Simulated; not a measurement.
**GaGePH (doublet): relaxing a cheap start**

The runs use an electronic-structure code, Gaussian basis; UKS PBE0/def2-TZVP.

### Step 1. Where the work starts

4 atoms, charge 0, spin multiplicity 2.

Atoms are counted from 1 here; the program's logs count them from 0.

Bond lengths: Ge1–Ga2 2.581 Å, Ga2–P3 2.268 Å, P3–H4 1.405 Å. Angles: Ge1–Ga2–P3 165.2°, Ga2–P3–H4 89.8°.

The start was built by rule and, where that kept it together, relaxed with GFN2-xTB. Sticks and bond lists go by distance. No spin-orbit coupling is included. 

### Step 2. The run

The input, in.yaml:

```yaml
crystal:
  periodic: [false, false, false]
  atoms:
    - {symbol: Ge, position_ang: [-3.114289, -0.211671, -0.002117]}
    - {symbol: Ga, position_ang: [-0.536372, -0.077795, 0.000165]}
    - {symbol: P, position_ang: [1.683307, -0.543335, -0.002604]}
    - {symbol: H, position_ang: [1.967353, 0.832801, 0.004556]}
basis:
  gaussian: {orbitals: def2-TZVP}
magnetization: {spin_polarized: true, initial_magnetization: 1}
hamiltonian: {xc: pbe0}
relax: {f_tol: 0.004, max_steps: 80}
```

The run is started by

```
dft run in.yaml --threads 1 --pin off --events-out ev --progress --plain --max-ram 2176MiB
```

**Question.** How long does this run take on 1 thread of Arm Neoverse V1, shared host, and how much memory does it need?

About 4.9 min, with a peak of 0.58 GiB.
